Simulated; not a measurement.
# A two-dimensional sheet of InBiF₂ of the chair type: a line through a two-coordinate scan, part 2 of 2

Aim: follow the energy of a two-dimensional sheet of InBiF₂ of the chair type (4 atoms in the cell) along one coordinate, lattice constant a of the sheet (both vectors scaled alike), with the other held at thickness: height of F3 above F4, all heights scaled alike = 4.212 Å.

DFT PBE+D3(BJ), scalar-relativistic, plane waves, PAW.

## (6) The run at (5.122 Å, 4.212 Å)

File input.yaml:

```yaml
crystal:
  lattice:
    - [5.122, 0.0, 0.0]
    - [-2.561, 4.4357821182, 0.0]
    - [0.0, 0.0, 33.8133333376]
  atoms:
    - { symbol: In, position: [0.3333333333, 0.6666666667, 0.4798091793] }
    - { symbol: Bi, position: [0.6666666667, 0.3333333333, 0.4663315935] }
    - { symbol: F, position: [0.3333333333, 0.6666666667, 0.5346448896] }
    - { symbol: F, position: [0.6666666667, 0.3333333333, 0.4100786435] }
  periodic: [true, true, false]
basis:
  ecutwfc: 420
kpoints:
  mp_grid: { grid: [9, 9, 1] }
hamiltonian:
  xc: pbe
  dispersion: d3bj
scf:
  occupations: { method: gaussian, width: 0.1 }
output:
  forces: true
  stress: true
  eigenvalues: true
  write_density: true
  write_potential: true
  elf: true
  volumetric_format: npy
```

Started as:

```
$ dft run input.yaml --threads 1 --pin off --max-ram 3072MiB --backend cpu --events-out ev --progress --plain --runs-dir out
```

What it wrote:

```text
Warning: RAYON_NUM_THREADS=1 ignored (pool sized by the plan → 1); use --threads N
Engine: dft, x86_64-unknown-linux-gnu
Pseudopotentials: kind: paw
Pseudopotential: In, paw, valence charge 13, recommended cutoff 420 eV (normal), In.paw
Pseudopotential: Bi, paw, valence charge 15, recommended cutoff 420 eV (normal), Bi.paw
Pseudopotential: F, paw, valence charge 7, recommended cutoff 420 eV (normal), F.paw
Functional definition: PBE
  parameter kappa = 0.804
  parameter beta = 0.06672455060314922
  exchange = pbe_x(kappa = kappa, mu = beta*pi^2/3)
  correlation = pbe_c(beta = beta)
Crystal: 4 atoms, lattice volume = 768.242 Å³
Basis set: ecut = 420 eV, 15095 PW (Γ), exchange–correlation on 72×72×480 points (8 copies of the dense FFT grid, shifted against one another)
Bands: 26, of which v1, the nominal top of the filled ones, is band 21 counted from 1 (20 counted from 0)
Symmetry: 6 space group operations
Space group: P3m1 (ITA 156), of the structure as read, at distance tolerance 9.2e-5 Å
k-points: 12 of 81 (time reversal used)
Non-local potential: In, projectors of the file, l = 0: 2, l = 1: 2, l = 2: 2, l = 3: 2
Non-local potential: Bi, projectors of the file, l = 0: 2, l = 1: 2, l = 2: 2, l = 3: 2
Non-local potential: F, projectors of the file, l = 0: 2, l = 1: 2, l = 2: 1
PAW form: soft (Blöchl's): semilocal exchange-correlation on the pseudo side does not see the compensation charge
PAW one-centre angular grid: In, 590 points (default); XC on 64 Gauss nodes
PAW one-centre angular grid: Bi, 590 points (default); XC on 64 Gauss nodes
PAW one-centre angular grid: F, 110 points (default); XC on 64 Gauss nodes
Initial density: superposition of atomic densities (neutral atoms: chi_scale 0, normalization atom), corrected by the library's trained network
Initial wavefunctions: pseudopotential atomic-orbital guess
Functional: x = pbe(κ = 0.804, μ = 0.2195149727645171), c = pbe(β = 0.06672455060314922)
SCF iter   1: F=—  HF=-19610.231379 eV  |F-HF|=—  |Δ(HF+E_count)|=         —  Δρ=1.25e-3  dr2=1.77e-2  ethr=1.77e-3  ⟨swp⟩=11.2  Hψ=2163  notcnv=0
preconditioner: auto → LDOS  [insulator: Δε(μ)=0.607 eV  Ē_g=11.894 eV  σ=0.100 eV  W_gap=0.60  n_scr=72 (ndim 8)  ℏωp=7.1 eV  f_vac=0.835  D(μ)=0.42/eV (n_scr^D=2)  ε∞_Penn≈1.4  β→1.0]
SCF iter   2: F=—  HF=-19610.233059 eV  |F-HF|=—  |Δ(HF+E_count)|=   1.68e-3  Δρ=1.00e-3  dr2=1.24e-2  ethr=4.22e-5  ⟨swp⟩=3.0  Hψ=823  notcnv=0  defer=11
SCF iter   3: F=—  HF=-19610.231182 eV  |F-HF|=—  |Δ(HF+E_count)|=   1.88e-3  Δρ=5.50e-4  dr2=3.15e-3  ethr=2.95e-5  ⟨swp⟩=3.8  Hψ=747  notcnv=0  defer=11
SCF iter   4: F=—  HF=-19610.230705 eV  |F-HF|=—  |Δ(HF+E_count)|=   4.77e-4  Δρ=1.40e-4  dr2=2.58e-4  ethr=7.49e-6  ⟨swp⟩=2.6  Hψ=585  notcnv=0  defer=9
SCF iter   5: F=—  HF=-19610.230724 eV  |F-HF|=—  |Δ(HF+E_count)|=   1.89e-5  Δρ=5.79e-5  dr2=1.82e-5  ethr=6.15e-7  ⟨swp⟩=2.6  Hψ=539  notcnv=0  defer=9
SCF iter   6: F=—  HF=-19610.230244 eV  |F-HF|=—  |Δ(HF+E_count)|=   4.79e-4  Δρ=1.18e-5  dr2=5.57e-7  ethr=4.34e-8  ⟨swp⟩=3.0  Hψ=581  notcnv=0  defer=9
SCF iter   7: F=-19610.230247 eV  HF=-19610.230247 eV  |F-HF|=2.84e-7  |Δ(HF+E_count)|=   2.15e-6  Δρ=3.91e-6  dr2=7.74e-8  ethr=2.38e-10  ⟨swp⟩=27.8  Hψ=3816  notcnv=0
SCF 1 converged in 7 iterations: F = -19610.230247 eV  dr2 = 7.74e-8
WARN: The output density's exchange-correlation potential varies sharply where the density is thin. Do not read a vacuum level from v_tot or v_xc, or from such a field of the output density. On a cell that repeats whose density bears no net charge and no dipole along the vacuum's axis use v_es (v_loc + v_h of the components); under efield.dipole_correction with no amplitude use v_es + v_field, which holds any external_charges[].barrier, or the levels of the report's work_function block, which leave it out; under a non-zero efield.amplitude the vacuum is tilted and has no level; on a cell that repeats and bears such a dipole with no correction it is tilted too, and efield.dipole_correction with no amplitude gives each side of its ramp a level where efield: is served; in a cell that repeats whose density bears a net charge (total_charge, or a fill off its count) it is curved and has none; of a slab under crystal.periodic whose density bears no net charge use v_es, which has a level on each side, short of where the two are joined; of another it falls or rises all the way out and has none; of a slab beside external_charges read slab_vacuum_level instead, which it has where they leave it neutral. The grid or the basis barely resolves most such structure, and the values can differ between equally converged runs; as a rule a tighter scf.convergence.dr2_threshold does not remove it. Where the density itself ripples (under the LDA too) a higher basis.ecutwfc lessens it. The files hold the spikes' plane waves up to the density's cutoff. Files: v_tot_of_output_density and the like, and their columns of v_z.tsv (output.write_potential); v_xc_of_output_density and the like, and their columns of v_comp_z.tsv (output.write_potential_components). Measured: with its Gaussian average of σ = 0.25 Å subtracted twice, the exchange-correlation potential is over 0.1 eV at 1328 of the grid points where the equally averaged density (valence and model cores) is under 1e-3 e/Å³, and 0.521 eV at the most among them, at an averaged density of 9.4e-4 e/Å³. The input density's (outcome.potential() and, of a run that writes arrays, v_tot and v_xc) is over 0.1 eV, so measured, at 1935 points of its own thin density, 0.521 eV at the most. See output.write_potential in the manual, Limitations
SCF converged after 7 iterations
Free energy (F): -19610.230247 eV
Harris-Foulkes:  -19610.230247 eV  (|F-HF|=2.84e-7)
Internal energy: -19610.228146 eV  (E = F + TS)
E sigma→0 (E₀):  -19610.229197 eV
Entropy (-TS):   -0.002101 eV (-0.525 meV/atom)
Fermi energy:    -6.483131 eV
--- Per-component energies (eV) ---
  E_band       = -807.211286
  E_kinetic    = 959.737697
  E_local      = -54079.679878  (includes V_loc(G=0)·N_el)
  E_nonlocal   = 1076.854239
  E_hartree    = 26202.700449
  E_xc         = -524.386084
  E_vxc        = -445.659355  (∫ρ·V_xc dr)
  E_paw        = -15221.081514  (= ΣΔE_a)
  E_vpaw       = -723.870884  (= ΣTr[D̂ρ^β])
  E_aug_tail   = 0.003624  (compensation charges beyond the density's cutoff)
  E_ewald      = 21975.950879
  E_disp       = -0.327558  (pairwise vdW)
  E_smearing   = -0.002101  (= −TS)
  E_closure    = 0.000000  (closes the sum)
  Σ components = -19610.230247   (vs F -19610.230247, Δ=0.00e0)
--- Forces (eV/Å), atoms counted from 1 ---
  atom   1  In     0.00000000    -0.00000000    -3.22326931
  atom   2  Bi     0.00000000     0.00000000     3.47512325
  atom   3  F      0.00000000    -0.00000000     3.52555721
  atom   4  F     -0.00000000    -0.00000000    -3.77730982
  max |Σ_I F_I| component: 1.01e-4 eV/Å
--- 2D stress c σ (N/m, compression-positive) ---
        0.099758       0.000000       0.000000
        0.000000       0.099758       0.000000
        0.000000       0.000000       0.000000
  P = ½ c Tr σ = 0.0998 N/m
--- Band table (eV; the first three rows and the last of 12) ---
  k-point 0: bands = ["-31.2186", "-29.1365", "-29.1365", "-29.0463", "-29.0463", "-28.9524", "-27.9847", "-20.4716", "-20.4716", "-20.3691", "-20.3691", "-20.2574", "-17.1356", "-11.8686", "-10.8907", "-10.8907", "-10.5218", "-9.7264", "-9.7264", "-7.2422", "-6.5002", "-6.5002", "-4.4244", "-2.5430", "-2.5430", "-1.1133"]
  k-point 1: bands = ["-31.2186", "-29.1366", "-29.1365", "-29.0466", "-29.0462", "-28.9521", "-27.9844", "-20.4762", "-20.4693", "-20.3697", "-20.3692", "-20.2509", "-17.1034", "-11.8816", "-10.9209", "-10.8972", "-10.5746", "-9.7321", "-9.7197", "-7.7921", "-6.6143", "-5.8955", "-4.3216", "-2.6503", "-2.2500", "-0.9306"]
  k-point 2: bands = ["-31.2185", "-29.1371", "-29.1365", "-29.0473", "-29.0460", "-28.9515", "-27.9836", "-20.4868", "-20.4633", "-20.3714", "-20.3696", "-20.2357", "-17.0177", "-11.9294", "-11.0240", "-10.9140", "-10.6844", "-9.7468", "-9.7042", "-8.3884", "-6.8588", "-5.2743", "-4.0734", "-2.4564", "-1.4826", "-0.5787"]
  k-point 11: bands = ["-31.2182", "-29.1379", "-29.1368", "-29.0476", "-29.0469", "-28.9501", "-27.9816", "-20.5105", "-20.4453", "-20.3740", "-20.3718", "-20.2052", "-16.7833", "-12.1453", "-11.2683", "-11.0414", "-10.8066", "-9.8586", "-9.6244", "-8.9245", "-7.8968", "-3.2774", "-2.8467", "-1.9450", "-1.2948", "-0.3251"]
```

Run time: 39 s. Hardware: 1 thread of Intel Xeon Platinum 8375C at 2.90GHz (Ice Lake), shared host; peak memory 0.84 GiB.

From the log: work function 6.76 eV (top face), 6.21 eV (bottom face).

Plane-averaged electrostatic potential energy of an electron across the slab, counted from the Fermi level:

(z (Å), V (eV)): (7.89, 6.21), (8.17, 6.21), (8.45, 6.21), (8.74, 6.21), (9.30, 6.21), (9.58, 6.21), (9.86, 6.21), (10.14, 6.21), (10.43, 6.21), (10.71, 6.21), (11.27, 6.21), (11.55, 6.21), (11.83, 6.21), (12.12, 6.20), (12.40, 6.19), (12.68, 6.14), (13.24, 5.46), (13.53, 3.87), (13.81, 2.76), (14.09, 2.48), (14.37, 2.84), (14.65, 2.39), (15.22, -3.79), (15.50, -8.45), (15.78, -11.38), (16.06, -11.25), (16.34, -8.27), (16.62, -4.44), (17.19, 1.83), (17.47, 3.13), (17.75, 2.86), (18.03, 2.90), (18.32, 3.77), (18.60, 5.36), (19.16, 6.65), (19.44, 6.72), (19.72, 6.75), (20.01, 6.75), (20.29, 6.76), (20.57, 6.76), (21.13, 6.76), (21.42, 6.76), (21.70, 6.76), (21.98, 6.76), (22.26, 6.76), (22.54, 6.76), (23.11, 6.76), (23.39, 6.76), (23.67, 6.76), (23.95, 6.76)

Density in a lattice plane of the grid's cell (edges 5.12 and 33.81 Å, at 0.333 of the third edge), which holds Bi and F.

Ten even steps from ' ' (0.00 e/Å³) to '@' (6.69 e/Å³):
```
            
            
            
            
            
            
            
            
            
            
        **  
        @@  
            
            
            
            
            
            
            
            
```
Columns run along the first of these edges and rows up along the second, over one cell in 6 and 20 even steps from the bottom left corner. Atoms in the plane (fractional): Bi at (0.67, 0.47), F at (0.67, 0.41).

ELF in the same plane.

Ten even steps from '0' (0.00) to '9' (0.76):
```
000000
000000
000000
000000
000000
000000
000000
000000
010000
212565
434424
000898
000000
000000
000000
000000
000000
000000
000000
000000
```
Columns run along the first of these edges and rows up along the second, over one cell in 6 and 20 even steps from the bottom left corner. Atoms in the plane (fractional): Bi at (0.67, 0.47), F at (0.67, 0.41).

Both are smooth fields of the valence electrons: close to the nuclei they are not physical.

Maxima of ELF outside the ion cores: 0.84 beside F, off the lines to its neighbours, 0.6 Å from F; 0.60 on the Bi–In line, 1.5 Å from Bi.

## (7) Grid point (5.259 Å, 4.212 Å)

Edit input.yaml of step 6 so:

```diff
@@ -2,4 +2,4 @@
   lattice:
-    - [5.122, 0.0, 0.0]
-    - [-2.561, 4.4357821182, 0.0]
+    - [5.259, 0.0, 0.0]
+    - [-2.6295, 4.5544275985, 0.0]
     - [0.0, 0.0, 33.8133333376]
```

Started as:

```
$ dft run input.yaml --threads 1 --pin off --max-ram 3072MiB --backend cpu --events-out ev --progress --plain --runs-dir out
```

What it wrote, shortened:

```text
[...]
WARN: The output density's exchange-correlation potential varies sharply where the density is thin. Do not read a vacuum level from v_tot or v_xc, or from such a field of the output density. On a cell that repeats whose density bears no net charge and no dipole along the vacuum's axis use [...]
SCF converged after 7 iterations
Free energy (F): -19610.209865 eV
[...]
E sigma→0 (E₀):  -19610.208733 eV
Entropy (-TS):   -0.002264 eV (-0.566 meV/atom)
Fermi energy:    -6.415007 eV
[...]
--- Forces (eV/Å), atoms counted from 1 ---
  atom   1  In     0.00000000    -0.00000000    -3.30970980
  atom   2  Bi     0.00000000     0.00000000     3.54823766
  atom   3  F      0.00000000    -0.00000000     3.51013997
  atom   4  F     -0.00000000     0.00000000    -3.74855951
[...]
--- 2D stress c σ (N/m, compression-positive) ---
       -0.585582       0.000000       0.000000
        0.000000      -0.585582       0.000000
        0.000000       0.000000       0.000000
  P = ½ c Tr σ = -0.5856 N/m
--- Band table (eV; the first three rows and the last of 12) ---
  k-point 0: bands = ["-31.1567", "-29.0606", "-29.0606", "-28.9677", "-28.9677", "-28.8924", "-27.9139", "-20.3450", "-20.3450", "-20.2546", "-20.2546", "-20.1285", "-16.9503", "-11.7673", "-10.8390", "-10.8390", "-10.5246", "-9.6703", "-9.6703", "-7.3099", "-6.4378", "-6.4378", [...]
[...]
```

It took 40 s on 1 thread of Intel Xeon Platinum 8375C at 2.90GHz (Ice Lake), shared host; peak memory 0.86 GiB.

From the log: work function 6.67 eV (top face), 6.16 eV (bottom face).

## (8) The run at (5.395 Å, 4.212 Å)

Edit input.yaml of step 7 so:

```diff
@@ -2,4 +2,4 @@
   lattice:
-    - [5.259, 0.0, 0.0]
-    - [-2.6295, 4.5544275985, 0.0]
+    - [5.395, 0.0, 0.0]
+    - [-2.6975, 4.6722070534, 0.0]
     - [0.0, 0.0, 33.8133333376]
@@ -24,5 +24 @@
   eigenvalues: true
-  write_density: true
-  write_potential: true
-  elf: true
-  volumetric_format: npy
```

Started as:

```
$ dft run input.yaml --threads 1 --pin off --max-ram 3072MiB --backend cpu --events-out ev --progress --plain --runs-dir out
```

What it wrote, shortened:

```text
Warning: RAYON_NUM_THREADS=1 ignored (pool sized by the plan → 1); use --threads N
[...]
[... 5 set-up lines as earlier in the session ...]
[...]
Crystal: 4 atoms, lattice volume = 852.318 Å³
Basis set: ecut = 420 eV, 16535 PW (Γ), exchange–correlation on 80×80×480 points (8 copies of the dense FFT grid, shifted against one another)
Bands: 26, of which v1, the nominal top of the filled ones, is band 21 counted from 1 (20 counted from 0)
[... 1 set-up line as earlier in the session ...]
Space group: P3m1 (ITA 156), of the structure as read, at distance tolerance 9.5e-5 Å
k-points: 12 of 81 (time reversal used)
[...]
SCF iter   1: F=—  HF=-19610.143860 eV  |F-HF|=—  |Δ(HF+E_count)|=         —  Δρ=1.13e-3  dr2=1.62e-2  ethr=1.77e-3  ⟨swp⟩=10.2  Hψ=2063  notcnv=0
[...]
SCF iter   8: F=-19610.144408 eV  HF=-19610.144408 eV  |F-HF|=8.60e-8  |Δ(HF+E_count)|=   1.19e-7  Δρ=1.32e-6  dr2=1.10e-8  ethr=2.38e-10  ⟨swp⟩=17.8  Hψ=1979  notcnv=0
[...]
SCF converged after 8 iterations
Free energy (F): -19610.144408 eV
[...]
E sigma→0 (E₀):  -19610.143208 eV
Entropy (-TS):   -0.002399 eV (-0.600 meV/atom)
Fermi energy:    -6.342318 eV
[...]
--- Forces (eV/Å), atoms counted from 1 ---
  atom   1  In    -0.00000000    -0.00000000    -3.37450313
  atom   2  Bi     0.00000000     0.00000000     3.59679717
  atom   3  F      0.00000000    -0.00000000     3.49939573
  atom   4  F     -0.00000000     0.00000000    -3.72164564
[...]
--- 2D stress c σ (N/m, compression-positive) ---
       -1.054510       0.000000       0.000000
        0.000000      -1.054510       0.000000
        0.000000       0.000000       0.000000
  P = ½ c Tr σ = -1.0545 N/m
--- Band table (eV; the first three rows and the last of 12) ---
[... band rows left out ...]
[...]
```

Wall time 33 s (1 thread of Intel Xeon Platinum 8375C at 2.90GHz (Ice Lake), shared host); peak memory 0.91 GiB.

Read from this run: work function 6.59 eV (top face), 6.10 eV (bottom face).

## (9) Point (5.532 Å, 4.212 Å)

Edit input.yaml of step 8 so:

```diff
@@ -2,4 +2,4 @@
   lattice:
-    - [5.395, 0.0, 0.0]
-    - [-2.6975, 4.6722070534, 0.0]
+    - [5.532, 0.0, 0.0]
+    - [-2.766, 4.7908525338, 0.0]
     - [0.0, 0.0, 33.8133333376]
```

Started as:

```
$ dft run input.yaml --threads 1 --pin off --max-ram 3072MiB --backend cpu --events-out ev --progress --plain --runs-dir out
```

What it wrote, shortened:

```text
[...]
SCF converged after 8 iterations
Free energy (F): -19610.045501 eV
[...]
E sigma→0 (E₀):  -19610.044246 eV
Entropy (-TS):   -0.002510 eV (-0.628 meV/atom)
Fermi energy:    -6.266845 eV
[...]
--- Forces (eV/Å), atoms counted from 1 ---
  atom   1  In    -0.00000000    -0.00000000    -3.42377564
  atom   2  Bi     0.00000000     0.00000000     3.62775271
  atom   3  F      0.00000000    -0.00000000     3.49237950
  atom   4  F     -0.00000000    -0.00000000    -3.69629820
[...]
--- 2D stress c σ (N/m, compression-positive) ---
       -1.367512       0.000000       0.000000
        0.000000      -1.367512       0.000000
        0.000000       0.000000       0.000000
  P = ½ c Tr σ = -1.3675 N/m
--- Band table (eV; the first three rows and the last of 12) ---
  k-point 0: bands = ["-31.0592", "-28.9438", "-28.9438", "-28.8496", "-28.8496", "-28.7849", "-27.8045", "-20.1386", "-20.1386", "-20.0609", "-20.0609", "-19.9171", "-16.6598", "-11.5815", "-10.7532", "-10.7532", "-10.5353", "-9.5667", "-9.5667", "-7.3852", "-6.3004", "-6.3004", [...]
[...]
```

Wall time 35 s (1 thread of Intel Xeon Platinum 8375C at 2.90GHz (Ice Lake), shared host); peak memory 0.93 GiB.

From the log: work function 6.50 eV (top face), 6.04 eV (bottom face).

## (10) The line in numbers

This closing draws on all 2 parts.

```
lattice constant a of the sheet (both vectors scaled alike) (Å)  step  energy (meV/atom)  slope (meV/atom per Å)  work function of the top face (eV)
                                                          4.712     3                100                    −546                                6.95
                                                          4.849     4                 41                    −317                                6.90
                                                          4.985     5                 10                    −144                                6.83
                                                          5.122     6                  0                     −14                                6.76
                                                          5.259     7                  5                      83                                6.67
                                                          5.395     8                 21                     154                                6.59
                                                          5.532     9                 46                     204                                6.50
```

Energies count from the lowest point of the line. Slopes come from the forces (and the stress, where the cell changes), not from differences of energies.

In words: The lowest point of the line is at 5.122 Å. Energies and slopes round the minimum, fitted together, put the minimum at 5.1391 Å, with a curvature of about 790 meV/atom per Å². The well is lopsided: two grid steps out, the energy rises by 41 meV/atom towards smaller values and 21 meV/atom towards larger ones. The highest point computed, at 4.712 Å, lies 100 meV/atom above the lowest. This is one cut through a surface in two coordinates; the map's lowest point lies off it. The runs treat Bi without spin-orbit coupling.
